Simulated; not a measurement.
# RuNH+ (doublet): trial inputs and their diagnosis

2 inputs are run for RuNH+ (doublet) as typed; the log has to tell whether the result can be used and what must change.

Program: an electronic-structure code, Gaussian basis. Level of theory: the settings change from run to run. These are calculated values, not measurements.

11 further runs of the same task are left out: 5 that didn't finish, 6 set aside as unsound or not needed.

### Step 1. The geometry

The geometry is a PBE0/def2-TZVP stationary point (not a proven minimum) of the parent state, kept for this charge and spin. No spin-orbit coupling is included. Elements past krypton take def2 core potentials.

3 atoms, charge 1, spin multiplicity 2.

Atoms are counted from 1 here; the program's logs count them from 0.

Bond lengths: Ru1–N2 1.639 Å, N2–H3 1.031 Å. Angles: Ru1–N2–H3 149.8°.

### Step 2. Attempt 1

File in.yaml:

```yaml
crystal:
  periodic: [false, false, false]
  atoms:
    - {symbol: Ru, position_ang: [0.000000, -0.096028, 1.397129]}
    - {symbol: N, position_ang: [0.000000, -0.186431, -0.239279]}
    - {symbol: H, position_ang: [0.000000, 0.282460, -1.157849]}
basis:
  gaussian: {orbitals: def2-SVP}
total_charge: 1
magnetization: {spin_polarized: true, initial_magnetization: 1}
correlation: {method: ccsd_t, electrons: valence}
charge: 1
```

The run is started by

```bash
dft run in.yaml --threads 1 --pin off --events-out ev --progress --plain --max-ram 2393MiB
```

Log:

```text
Error: YAML parse error: error: line 12 column 1: unknown field `charge`, expected one of crystal, accuracy, basis, kpoints, hamiltonian, magnetization, projection, total_charge, correlation, batch, efield, external_charges, scf, relax, neb, saddle, md, ramp, phonons, dielectric, real_time, elastic, magnetic_configurations, gw, evaluate, workflow, output, checkpoint, execution
  --> <input>:12:1
   |
10 | magnetization: {spin_polarized: true, initial_magnetization: 1}
11 | correlation: {method: ccsd_t, electrons: valence}
12 | charge: 1
   | ^ unknown field `charge`, expected one of crystal, accuracy, basis, kpoints, hamiltonian, magnetization, projection, total_charge, correlation, batch, efield, external_charges, scf, relax, neb, saddle, md, ramp, phonons, dielectric, real_time, elastic, magnetic_configurations, gw, evaluate, workflow, output, checkpoint, execution
```

Wall time 0.03 s (1 thread of AMD EPYC, shared host).

What is wrong: The run was refused. The input holds a key that the program doesn't read here. Fix: remove it or spell it as the reference does.

### Step 3. Attempt 2

File in.yaml:

```yaml
crystal:
  periodic: [false, false, false]
  atoms:
    - {symbol: Ru, position_ang: [0.000000, -0.096028, 1.397129]}
    - {symbol: N, position_ang: [0.000000, -0.186431, -0.239279]}
    - {symbol: H, position_ang: [0.000000, 0.282460, -1.157849]}
basis:
  gaussian: {orbitals: def2-mTZVP}
total_charge: 1
magnetization: {spin_polarized: false, initial_magnetization: 1}
hamiltonian: {xc: pbe0}
correlation: {method: fic_mrcisd_q, electrons: all, active_space: {window: {electrons: 3, orbitals: 3}}}
```

Same command.

Log:

```text
Error: invalid value for `correlation.active_space`: it starts from restricted Hartree–Fock orbitals; set hamiltonian.xc: hf without magnetization.spin_polarized
```

Wall time 0.06 s (1 thread of AMD EPYC, shared host).

**Diagnosis.** The run was refused. An active space is asked on a functional's orbitals. To mend it, start from Hartree-Fock.

### Step 4. Summary

| attempt | level | ended | cause | time |
| --- | --- | --- | --- | --- |
| 1 | CCSD(T) on UHF/def2-SVP | refused | the input holds a key that the program doesn't read here | 0.03 s |
| 2 | MRCISD+Q(3,3)/def2-mTZVP | refused | an active space is asked on a functional's orbitals | 0.06 s |

2 refused.
